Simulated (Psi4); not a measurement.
**SCAN/def2-QZVPD (density fitting, core potential, sweep point 6) run of SnNH2F (SMILES [NH2][Sn][F])**

What is the vertical ionisation energy of SnNH2F at SCAN/def2-QZVPD (density fitting, core potential, sweep point 6)? The job is set up through a Python script.

The results are computed with Psi4 1.11.

## Step 1: The structure to begin with

SnNH2F: 5 atoms, total charge 0, spin state singlet. As SMILES, `[NH2][Sn][F]`. Geometry: relaxed at PBE0-D4/def2-TZVP. This is one conformer, not always the lowest.

Bond lengths: N1–Sn2 2.003 Å, Sn2–F3 1.951 Å, N1–H4 1.008 Å, N1–H5 1.010 Å. Angles: N1–Sn2–F3 92.0°, Sn2–N1–H4 126.2°, Sn2–N1–H5 121.8°, H4–N1–H5 112.0°.

## Step 2: The energy at SCAN/def2-QZVPD (density fitting, core potential, sweep point 6)

calc.py

```python
import psi4

psi4.set_memory('1600 MB')
psi4.set_num_threads(1)
psi4.core.set_output_file('run.log', False)

geom = psi4.geometry("""
N     -0.57239804     0.93635929    -0.74322928
Sn     0.64042818    -0.10147829     2.68945822
F      1.82717619    -3.35596462     1.42542042
H     -1.41124747     2.58760198    -1.18882671
H     -0.38966153    -0.20579117    -2.26124628
units bohr
symmetry c1
""")

psi4.set_options({
    'basis': 'def2-QZVPD',
    'puream': True,
    'scf_type': 'df',
    'dft_radial_points': 99,
    'dft_spherical_points': 590,
})

e_tot = psi4.energy("scan", molecule=geom)
print(f'total energy {e_tot:.8f} hartree = {e_tot * 27.211386:.5f} eV')
```

Started as:

```
python calc.py
```

run.log:

```text
[...]
    !!!  WARNING: ECP capability is in beta. Please check occupations closely.  !!!
[...]
  Running in c1 symmetry.
[...]
  Nuclear repulsion =  125.308125082979871
[...]
  Multiplicity = 1
[...]
  Nalpha       = 20
  Nbeta        = 20
[...]
    Number of basis functions: 283
[...]
   @DF-RKS iter   1:  -369.59483090040789   -9.35073e-01   4.60193e-03 DIIS/ADIIS
[...]
   @DF-RKS iter  10:  -370.26049860875980   -1.03494e-07   5.07962e-07 DIIS
[...]
    Orbital Energies [Eh]
    ---------------------
    Doubly Occupied:
       1A    -24.415445     2A    -14.145056     3A     -5.047673
       4A     -3.386150     5A     -3.380338     6A     -3.376168
       7A     -1.074452     8A     -0.966862     9A     -0.962751
      10A     -0.959090    11A     -0.954831    12A     -0.947489
      13A     -0.796862    14A     -0.459763    15A     -0.452496
      16A     -0.352275    17A     -0.327092    18A     -0.320040
      19A     -0.255422    20A     -0.244299
[...]
  @DF-RKS Final Energy:  -370.26049860875980
   => Energetics <=
    Nuclear Repulsion Energy =            125.3081250829798705
    One-Electron Energy =                -842.4605390311592146
    Two-Electron Energy =                 383.1528714190691289
    DFT Exchange-Correlation Energy =     -36.2609560796495387
    Empirical Dispersion Energy =           0.0000000000000000
    VV10 Nonlocal Energy =                  0.0000000000000000
    Total Energy =                       -370.2604986087598036
[...]
 Multipole Moments:
 ------------------------------------------------------------------------------------
     Multipole            Electronic (a.u.)      Nuclear  (a.u.)        Total (a.u.)
 ------------------------------------------------------------------------------------
 L = 1.  Multiply by 2.5417464519 to convert [e a0] to [Debye]
 Dipole X            :          1.0831709           -1.5252481           -0.4420772
 Dipole Y            :          8.9304200           -7.9012869            1.0291331
 Dipole Z            :         23.4178991          -23.3249492            0.0929499
 Magnitude           :                                                    1.1239159
[...]
```

On the terminal:

```text
total energy -370.26049861 hartree = -10075.30135 eV
```

Run time: 2 min. Hardware: 1 thread of AMD EPYC 7R43 (Zen 3), shared host; peak memory 1.4 GiB.

## Step 3: The doublet cation at the same level

calc.py

```python
import psi4

psi4.set_memory(1600000000)
psi4.set_num_threads(1)
psi4.set_output_file('psi4.out', False)

m = psi4.geometry("""
1 2
N     -0.57239804     0.93635929    -0.74322928
Sn     0.64042818    -0.10147829     2.68945822
F      1.82717619    -3.35596462     1.42542042
H     -1.41124747     2.58760198    -1.18882671
H     -0.38966153    -0.20579117    -2.26124628
units bohr
symmetry c1
""")

options = {'basis': 'def2-QZVPD', 'reference': 'uks', 'puream': True, 'scf_type': 'df', 'dft_radial_points': 99, 'dft_spherical_points': 590, 'maxiter': 150}
psi4.set_options(options)

e_tot, wfn = psi4.energy("SCAN", molecule=m, return_wfn=True)
print('E =', round(e_tot, 9))
```

Started as:

```
python calc.py
```

psi4.out:

```text
[...]
    !!!  WARNING: ECP capability is in beta. Please check occupations closely.  !!!
[...]
  Running in c1 symmetry.
[...]
  Nuclear repulsion =  125.308125082979871
[...]
  Multiplicity = 2
[...]
  Nalpha       = 20
  Nbeta        = 19
[...]
    Number of basis functions: 283
[...]
   @DF-UKS iter   1:  -369.38916970166065   -7.29412e-01   4.04119e-03 ADIIS/DIIS
[...]
   @DF-UKS iter  15:  -369.90461415211314    7.47880e-07   4.62529e-07 DIIS
[...]
   @S^2 Observed:                7.567681057E-01
[...]
    Orbital Energies [Eh]
    ---------------------
    Alpha Occupied:
       1A    -24.632850     2A    -14.508494     3A     -5.286323
       4A     -3.625070     5A     -3.618950     6A     -3.614554
       7A     -1.290756     8A     -1.217164     9A     -1.202305
      10A     -1.197499    11A     -1.193656    12A     -1.183660
      13A     -1.134508    14A     -0.770677    15A     -0.733149
      16A     -0.626991    17A     -0.591399    18A     -0.537883
      19A     -0.530740    20A     -0.482924
    Alpha Virtual:
      21A     -0.314119    22A     -0.233477    23A     -0.205523
      24A     -0.137317    25A     -0.117899    26A     -0.094898
[...]
  @DF-UKS Final Energy:  -369.90461415211314
   => Energetics <=
    Nuclear Repulsion Energy =            125.3081250829798705
    One-Electron Energy =                -832.3595958562304986
    Two-Electron Energy =                 373.1543406753212366
    DFT Exchange-Correlation Energy =     -36.0074840541837062
    Empirical Dispersion Energy =           0.0000000000000000
    VV10 Nonlocal Energy =                  0.0000000000000000
    Total Energy =                       -369.9046141521131403
[...]
 Multipole Moments:
 ------------------------------------------------------------------------------------
     Multipole            Electronic (a.u.)      Nuclear  (a.u.)        Total (a.u.)
 ------------------------------------------------------------------------------------
 L = 1.  Multiply by 2.5417464519 to convert [e a0] to [Debye]
 Dipole X            :          0.4006918           -1.5252481           -1.1245563
 Dipole Y            :          9.6534855           -7.9012869            1.7521986
 Dipole Z            :         21.7736160          -23.3249492           -1.5513332
 Magnitude           :                                                    2.5964325
[...]
```

The script printed:

```text
E = -369.904614152
```

Wall time 3.8 min (1 thread of AMD EPYC 7R43 (Zen 3), shared host); peak memory 1.4 GiB.

## Step 4: Summary of results

Level: SCAN/def2-QZVPD (density fitting, core potential, sweep point 6).

| quantity | value |
| --- | --- |
| singlet SnNH2F: total energy | -370.26050 Eh |
| singlet SnNH2F: dipole moment | 2.86 D |
| singlet SnNH2F: HOMO energy | -6.65 eV |
| singlet SnNH2F: LUMO energy | -2.56 eV |
| singlet SnNH2F: HOMO–LUMO gap | 4.09 eV |
| doublet cation: total energy | -369.90461 Eh |
| doublet cation: HOMO energy (highest over α and β) | -13.04 eV |
| doublet cation: LUMO energy (lowest over α and β) | -12.73 eV |
| doublet cation: ⟨S²⟩ | 0.757 |
| vertical ionisation energy (to the doublet cation) | 9.684 eV |

In words: The vertical ionisation energy comes to 9.68 eV (934 kJ/mol). The negative HOMO energy of the first species, 6.65 eV, lies 3.04 eV below that difference.
